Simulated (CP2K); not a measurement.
# ZrCl4 (zirconium tetrachloride) at PM6

Aim: the energy change on altering one bond length of ZrCl4 (zirconium tetrachloride) at PM6, from 2 runs. 

The calculation is run with CP2K 2026.2.

1 further run of the same task is left out (set aside as unsound or not needed).

### Step 1. Starting point

ZrCl4 has 5 atoms, charge 0, and is taken as a singlet. As SMILES, `[Cl][Zr]([Cl])([Cl])[Cl]`. Geometry: a GFN2-xTB relaxation, a rough one for these elements and not checked as a minimum.

Bond lengths: Cl1–Zr2 2.251 Å, Zr2–Cl3 2.252 Å, Zr2–Cl4 2.251 Å, Zr2–Cl5 2.252 Å. Angles: Cl1–Zr2–Cl3 109.5°, Cl1–Zr2–Cl4 109.4°, Cl1–Zr2–Cl5 109.5°, Cl3–Zr2–Cl4 109.5°, Cl3–Zr2–Cl5 109.5°, Cl4–Zr2–Cl5 109.5°.

### Step 2. Energy and forces at PM6

The input, qs.inp:

```
&GLOBAL
 PROJECT_NAME qs
 RUN_TYPE ENERGY_FORCE
 PRINT_LEVEL MEDIUM
&END

&FORCE_EVAL
 METHOD QUICKSTEP
 &DFT
  &QS
   METHOD PM6
   EPS_DEFAULT 1.0E-10
   &SE
    &COULOMB
     CUTOFF [angstrom] 50
     RC_RANGE [angstrom] 0
    &END
    &EXCHANGE
     CUTOFF [angstrom] 50
     RC_RANGE [angstrom] 0
    &END
   &END
  &END
  &POISSON
   PERIODIC NONE
   POISSON_SOLVER ANALYTIC
  &END
  &SCF
   SCF_GUESS ATOMIC
   EPS_SCF 1.0E-06
   MAX_SCF 40
   &OT
    MINIMIZER DIIS
    PRECONDITIONER FULL_ALL
   &END
   &OUTER_SCF
    EPS_SCF 1.0E-06
    MAX_SCF 5
   &END
  &END
  &PRINT
   &MOMENTS
    PERIODIC F
    REFERENCE COM
    MAX_MOMENT 1
   &END
   &MO_CUBES
    NLUMO 3
    NHOMO -1
    WRITE_CUBE F
   &END
   &HIRSHFELD OFF
   &END
  &END
 &END
 &SUBSYS
  &CELL
   ABC 15.5 15.6 15.1
   PERIODIC NONE
  &END
  &COORD
   Cl    -0.107850    -0.224250     2.237220
   Zr     0.000550     0.000050    -0.000320
   Cl     1.502840    -1.458180    -0.829890
   Cl    -2.023690    -0.418070    -0.892630
   Cl     0.628140     2.100460    -0.514380
  &END
  &TOPOLOGY
   &CENTER_COORDINATES
   &END
  &END
 &END
 &PRINT
  &FORCES ON
  &END
 &END
&END
```

Run with:

```sh
OMP_NUM_THREADS=1 cp2k.psmp -i qs.inp -o qs.out
```

Standard output, cut to the lines that bear on the results:

```text
CP2K| version string:                                       CP2K version 2026.2
[...]
 GLOBAL| Method name                                                        CP2K
[...]
 GLOBAL| Run type                                                   ENERGY_FORCE
[...]
                             - Atoms:                                          5
[...]
                             - Spherical basis functions:                     45
[...]
 Number of electrons:                                                         32
[...]
     1 OT DIIS     0.15E+00    0.0     0.16419313       -37.2673969571 -3.73E+01
[...]
    36 OT DIIS     0.15E+00    0.0     0.00000081       -39.8343229488 -1.02E-10
  *** SCF run converged in    36 steps ***
  Core-core repulsion energy [eV]:                           1644.53850902381100
  Core Hamiltonian energy [eV]:                             -1714.65956098131278
  Two-electron integral energy [eV]:                        -2027.65200093641693
  Electronic energy [eV]:                                   -2728.48556144952090
  Total energy [eV]:                                        -1083.94705242571035
  Atomic reference energy [eV]:                              1075.53994979671916
  Heat of formation [kcal/mol]:                              -193.87240766400654
[...]
 SE_DIPOLE| Moment [Debye]         -0.00128297      -0.00131710       0.00080487
 SE_DIPOLE| Derivative [a.u.]       0.00000000       0.00000000       0.00000000
 *** WARNING in qs_scf_post_se.F:140 :: Printing of MO cube files not ***
 *** implemented for Semi-Empirical method.                           ***
 ENERGY| Total FORCE_EVAL ( QS ) energy [hartree]            -39.834322948881315
 FORCES| Atomic forces [hartree/bohr]
 FORCES|   Atom     x               y               z               |f|
 FORCES|      1 -1.10462617E-03 -2.36352980E-03  2.35567789E-02   2.37008081E-02
 FORCES|      2  1.27081981E-04 -4.07463536E-05 -7.14527935E-05   1.51378985E-04
 FORCES|      3  1.56794708E-02 -1.51992160E-02 -8.65700944E-03   2.34905467E-02
 FORCES|      4 -2.12999550E-02 -4.40318926E-03 -9.42714877E-03   2.37054275E-02
 FORCES|      5  6.59802838E-03  2.20066815E-02 -5.40116790E-03   2.36008606E-02
 FORCES| Sum     2.77555756E-17  6.66133815E-16 -2.49800181E-16
 FORCES| Total atomic force                                       7.11972444E-16
[...]
```

It took 1.5 s on 1 thread of Intel Xeon 6975P-C (Granite Rapids), shared host; peak memory 0.19 GiB.

### Step 3. The distorted shape, same level

The input, job.inp:

```
&GLOBAL
    PROJECT job
    RUN_TYPE ENERGY_FORCE
    PRINT_LEVEL MEDIUM
&END GLOBAL
&FORCE_EVAL
    METHOD QUICKSTEP
    &DFT
        CHARGE 0
        MULTIPLICITY 1
        # Quickstep
        &QS
            METHOD PM6
            EPS_DEFAULT 1.0E-10
            &SE
                &COULOMB
                    CUTOFF [angstrom] 50
                    RC_RANGE [angstrom] 0
                &END COULOMB
                &EXCHANGE
                    CUTOFF [angstrom] 50
                    RC_RANGE [angstrom] 0
                &END EXCHANGE
            &END SE
        &END QS
        &POISSON
            PERIODIC NONE
            POISSON_SOLVER ANALYTIC
        &END POISSON
        &SCF
            SCF_GUESS ATOMIC
            EPS_SCF 1.0E-06
            MAX_SCF 40
            &OT ON
                MINIMIZER DIIS
                PRECONDITIONER FULL_ALL
            &END OT
            &OUTER_SCF
                EPS_SCF 1.0E-06
                MAX_SCF 5
            &END OUTER_SCF
        &END SCF
        &PRINT
            &MOMENTS
                PERIODIC F
                REFERENCE COM
                MAX_MOMENT 1
            &END MOMENTS
            &MO_CUBES
                NLUMO 3
                NHOMO -1
                WRITE_CUBE F
            &END MO_CUBES
            &HIRSHFELD OFF
            &END HIRSHFELD
        &END PRINT
    &END DFT
    &SUBSYS
        &CELL
            ABC [angstrom] 15.5 15.8 15.1
            PERIODIC NONE
        &END CELL
        &COORD
            Cl    -0.170610    -0.434295     2.288627
            Zr    -0.062210    -0.209995     0.051087
            Cl     1.440080    -1.668225    -0.778483
            Cl    -2.086450    -0.628115    -0.841223
            Cl     0.628140     2.100460    -0.514380
        &END COORD
        &TOPOLOGY
            &CENTER_COORDINATES
            &END CENTER_COORDINATES
        &END TOPOLOGY
    &END SUBSYS
    # extra output
    &PRINT
        &FORCES ON
        &END FORCES
    &END PRINT
&END FORCE_EVAL
```

Run with:

```sh
OMP_NUM_THREADS=1 cp2k.psmp -i job.inp > job.out 2>&1
```

Standard output, cut to the lines that bear on the results:

```text
CP2K| version string:                                       CP2K version 2026.2
[...]
 GLOBAL| Method name                                                        CP2K
[...]
 GLOBAL| Run type                                                   ENERGY_FORCE
[...]
                             - Atoms:                                          5
[...]
                             - Spherical basis functions:                     45
[...]
 Number of electrons:                                                         32
[...]
     1 OT DIIS     0.15E+00    0.0     0.16300575       -37.3293088699 -3.73E+01
[...]
    33 OT DIIS     0.15E+00    0.0     0.00000079       -39.8332833731 -1.18E-10
  *** SCF run converged in    33 steps ***
  Core-core repulsion energy [eV]:                           1611.90128741392823
  Core Hamiltonian energy [eV]:                             -1720.36076186777086
  Two-electron integral energy [eV]:                        -1950.91857935560029
  Electronic energy [eV]:                                   -2695.82005154557100
  Total energy [eV]:                                        -1083.91876413164277
  Atomic reference energy [eV]:                              1075.53994979671916
  Heat of formation [kcal/mol]:                              -193.22006405389399
[...]
 SE_DIPOLE| Moment [Debye]          0.47067459       1.57891809      -0.38581995
 SE_DIPOLE| Derivative [a.u.]       0.00000000       0.00000000       0.00000000
 *** WARNING in qs_scf_post_se.F:140 :: Printing of MO cube files not ***
 *** implemented for Semi-Empirical method.                           ***
 ENERGY| Total FORCE_EVAL ( QS ) energy [hartree]            -39.833283373150422
 FORCES| Atomic forces [hartree/bohr]
 FORCES|   Atom     x               y               z               |f|
 FORCES|      1 -6.89802165E-04 -9.87776359E-04  2.30017023E-02   2.30332333E-02
 FORCES|      2  1.20742120E-02  3.99319922E-02 -9.85612820E-03   4.28659989E-02
 FORCES|      3  1.59361128E-02 -1.37094342E-02 -8.90587662E-03   2.28303070E-02
 FORCES|      4 -2.06937446E-02 -3.00864312E-03 -9.66934504E-03   2.30386465E-02
 FORCES|      5 -6.62677805E-03 -2.22261385E-02  5.42964760E-03   2.38200859E-02
 FORCES| Sum    -1.11022302E-16 -2.49800181E-16 -1.66533454E-16
 FORCES| Total atomic force                                       3.20092913E-16
[...]
```

Wall time 1.4 s (1 thread of Intel Xeon 6975P-C (Granite Rapids), shared host); peak memory 0.19 GiB.

### Step 4. Results

At PM6:

| quantity | value |
| --- | --- |
| first shape: total energy | -39.83432 Eh |
| first shape: dipole moment | 0.00 D |
| first shape: heat of formation at this unrelaxed shape | -193.9 kcal/mol |
| first shape: largest force on an atom | 1.219 eV/Å |
| distorted shape: total energy | -39.83328 Eh |
| distorted shape: dipole moment | 1.69 D |
| distorted shape: heat of formation at this unrelaxed shape | -193.2 kcal/mol |
| distorted shape: largest force on an atom | 2.204 eV/Å |
| energy change with the Zr2–Cl5 bond stretched from 2.252 to 2.477 Å | 0.028 eV |

With the Zr2–Cl5 bond stretched from 2.252 to 2.477 Å the energy rises by 0.03 eV (0.7 kcal/mol). The first shape isn't relaxed at this level, so the change isn't measured from a minimum. The largest force (first shape) is 1.22 eV/Å: the shape isn't a stationary point for this species at this level.
